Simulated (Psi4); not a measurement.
# AlCl2F (SMILES [F][Al]([Cl])[Cl]): HF/def2-SVPD

What is the vertical electron affinity of AlCl2F at HF/def2-SVPD? 

The calculation is run with Psi4 1.11.

## 1. The molecule

AlCl2F: 4 atoms, total charge 0, spin state singlet. As SMILES, `[F][Al]([Cl])[Cl]`. The coordinates come from a PBE0-D4/def2-TZVP relaxation.

Bond lengths: F1–Al2 1.633 Å, Al2–Cl3 2.065 Å, Al2–Cl4 2.065 Å. Angles: F1–Al2–Cl3 119.2°, F1–Al2–Cl4 119.2°, Cl3–Al2–Cl4 121.5°.

## 2. The energy at HF/def2-SVPD

File alcl2f.inp:

```
memory 2.2 GB

molecule m {
  F
  Al 1 r2
  Cl 2 r3 1 a3
  Cl 2 r4 1 a4 3 d4

  r2 = 1.63261
  r3 = 2.06473
  a3 = 119.24288
  r4 = 2.064736
  a4 = 119.24227
  d4 = -179.98797
  symmetry c1
  no_reorient
  no_com
}

set basis def2-SVPD
set puream true
set e_convergence 1e-09
set d_convergence 1e-08
set scf_type pk

e_tot, wfn = energy('hf', return_wfn=True)
oeprop(wfn, 'DIPOLE', 'MAYER_INDICES', 'MULLIKEN_CHARGES', title='HF')
```

Run with:

```
$ psi4 -i alcl2f.inp -o alcl2f.out -n 1
```

alcl2f.out:

```text
[...]
  Running in c1 symmetry.
[...]
  Nuclear repulsion =  244.295380333517159
[...]
  Multiplicity = 1
[...]
  Nalpha       = 28
  Nbeta        = 28
[...]
    Number of basis functions: 101
[...]
   @RHF iter   1: -1260.09367798995095   -6.68050e-01   4.05743e-03 DIIS/ADIIS
[...]
   @RHF iter  10: -1260.16012938596259   -1.43245e-11   7.90247e-09 DIIS
[...]
    Orbital Energies [Eh]
    ---------------------
    Doubly Occupied:
       1A   -104.817881     2A   -104.817873     3A    -58.569701
       4A    -26.288145     5A    -10.580007     6A    -10.580003
       7A     -8.054367     8A     -8.054362     9A     -8.052418
      10A     -8.052417    11A     -8.052179    12A     -8.052170
      13A     -4.993699    14A     -3.314058    15A     -3.312754
      16A     -3.312363    17A     -1.549461    18A     -1.114199
      19A     -1.101629    20A     -0.713393    21A     -0.662555
      22A     -0.658794    23A     -0.592010    24A     -0.542696
      25A     -0.506190    26A     -0.505049    27A     -0.490417
      28A     -0.480683
[...]
  @RHF Final Energy: -1260.16012938596259
   => Energetics <=
    Nuclear Repulsion Energy =            244.2953803335171585
    One-Electron Energy =               -2233.2680721423162140
    Two-Electron Energy =                 728.8125624228364359
    Total Energy =                      -1260.1601293859625912
[...]
 Multipole Moments:
 ------------------------------------------------------------------------------------
     Multipole            Electronic (a.u.)      Nuclear  (a.u.)        Total (a.u.)
 ------------------------------------------------------------------------------------
 L = 1.  Multiply by 2.5417464519 to convert [e a0] to [Debye]
 Dipole X            :          0.0003420           -0.0000761            0.0002659
 Dipole Y            :         -0.0000232            0.0000032           -0.0000200
 Dipole Z            :         -0.7716533            0.9556098            0.1839565
 Magnitude           :                                                    0.1839567
[...]
  Mulliken Charges: (a.u.)
   Center  Symbol    Alpha    Beta     Spin     Total
       1     F     4.86872  4.86872  0.00000 -0.73745
       2    AL     5.46797  5.46797  0.00000  2.06405
       3    CL     8.83165  8.83165  0.00000 -0.66330
       4    CL     8.83165  8.83165  0.00000 -0.66331
   Total alpha = 28.00000, Total beta = 28.00000, Total charge = -0.00000
  Mayer Bond Indices:
[...]
```

It took 2.6 s on 1 thread of Intel Xeon 6975P-C (Granite Rapids), shared host; peak memory 0.38 GiB.

## 3. The doublet anion, same level

File alcl2f.json:

```json
{
 "schema_name": "qcschema_input",
 "schema_version": 1,
 "molecule": {
  "schema_name": "qcschema_molecule",
  "schema_version": 2,
  "symbols": ["F", "Al", "Cl", "Cl"],
  "geometry": [0.16519986, 0.73362948, 3.17918075, 0.00907069, 0.0406858, 0.17687837, 2.31121064, -2.76597323, -1.2537388, -2.48550008, 1.99163905, -2.10233921],
  "molecular_charge": -1,
  "molecular_multiplicity": 2,
  "fix_symmetry": "c1"
 },
 "driver": "energy",
 "model": {
  "method": "hf",
  "basis": "def2-SVPD"
 },
 "keywords": {
  "reference": "uhf",
  "puream": true,
  "e_convergence": 1e-09,
  "d_convergence": 1e-08,
  "scf_type": "pk",
  "maxiter": 100
 }
}
```

Run with:

```
$ psi4 --qcschema alcl2f.json -n 1 --memory 2200MB
```

stdout:

```text
[...]
  Running in c1 symmetry.
[...]
  Nuclear repulsion =  244.295361815582453
[...]
  Multiplicity = 2
[...]
  Nalpha       = 29
  Nbeta        = 28
[...]
    Number of basis functions: 101
[...]
   @UHF iter   1: -1260.04403787995238   -6.18410e-01   4.33556e-03 DIIS/ADIIS
[...]
   @UHF iter  14: -1260.13671176662729   -1.22782e-11   7.24351e-09 DIIS
[...]
   @S^2 Observed:                7.531720691E-01
[...]
    Orbital Energies [Eh]
    ---------------------
    Alpha Occupied:
       1A   -104.648900     2A   -104.648891     3A    -58.384248
       4A    -26.113810     5A    -10.412688     6A    -10.412685
       7A     -7.886807     8A     -7.886801     9A     -7.884265
      10A     -7.884255    11A     -7.884096    12A     -7.884094
      13A     -4.808804    14A     -3.127132    15A     -3.126857
      16A     -3.126417    17A     -1.378183    18A     -0.951557
      19A     -0.939633    20A     -0.543839    21A     -0.489885
      22A     -0.483356    23A     -0.429109    24A     -0.381538
      25A     -0.343072    26A     -0.341384    27A     -0.323652
      28A     -0.318943    29A      0.017806
    Alpha Virtual:
[...]
  @UHF Final Energy: -1260.13671176662729
   => Energetics <=
    Nuclear Repulsion Energy =            244.2953618155824529
    One-Electron Energy =               -2242.8286145847741864
    Two-Electron Energy =                 738.3965410025645042
    Total Energy =                      -1260.1367117666272861
  UHF NO Occupations:
  HONO-2 :   27  A 1.9998177
  HONO-1 :   28  A 1.9989576
[...]
 Multipole Moments:
 ------------------------------------------------------------------------------------
     Multipole            Electronic (a.u.)      Nuclear  (a.u.)        Total (a.u.)
 ------------------------------------------------------------------------------------
 L = 1.  Multiply by 2.5417464519 to convert [e a0] to [Debye]
 Dipole X            :          0.0213758           -0.0483080           -0.0269323
 Dipole Y            :          0.0873234           -0.2145795           -0.1272561
 Dipole Z            :          0.3687832           -0.9299528           -0.5611696
 Magnitude           :                                                    0.5760475
[...]
```

The result, in JSON:

```text
{
 "driver": "energy",
 "model": {
  "method": "hf",
  "basis": "def2-SVPD"
 },
 "success": true,
 "return_result": -1260.1367117666273,
 "properties": {
  "calcinfo_nbasis": 101,
  "calcinfo_nmo": 101,
  "calcinfo_nalpha": 29,
  "calcinfo_nbeta": 28,
  "calcinfo_natom": 4,
  "nuclear_repulsion_energy": 244.29536181558245,
  "return_energy": -1260.1367117666273,
  "scf_one_electron_energy": -2242.828614584774,
  "scf_two_electron_energy": 738.3965410025645,
  "scf_dipole_moment": [-0.02693227330778636, -0.1272561179867593, -0.5611695839134203],
  "scf_total_energy": -1260.1367117666273,
  "scf_iterations": 14
 }
}
```

Wall time 3.9 s (1 thread of Intel Xeon 6975P-C (Granite Rapids), shared host); peak memory 0.39 GiB.

## 4. Results

Level: HF/def2-SVPD.

| quantity | value |
| --- | --- |
| singlet AlCl2F: total energy | -1260.16013 Eh |
| singlet AlCl2F: dipole moment | 0.47 D |
| singlet AlCl2F: HOMO energy | -13.08 eV |
| singlet AlCl2F: LUMO energy | 0.76 eV |
| singlet AlCl2F: HOMO–LUMO gap | 13.84 eV |
| doublet anion: total energy | -1260.13671 Eh |
| doublet anion: HOMO energy (highest over α and β) | 0.48 eV |
| doublet anion: LUMO energy (lowest over α and β) | 4.62 eV |
| doublet anion: ⟨S²⟩ | 0.753 |
| vertical electron affinity (to the doublet anion) | -0.637 eV |

**Reading.** The anion lies 0.64 eV (14.7 kcal/mol) above the neutral: the electron isn't bound at this level, and such a value depends on the basis. Hartree–Fock misses the correlation that binds many anions. The HOMO (doublet anion) lies at positive energy, 0.48 eV: the electron is unbound at this level or held by a compact basis; values depend on the basis.
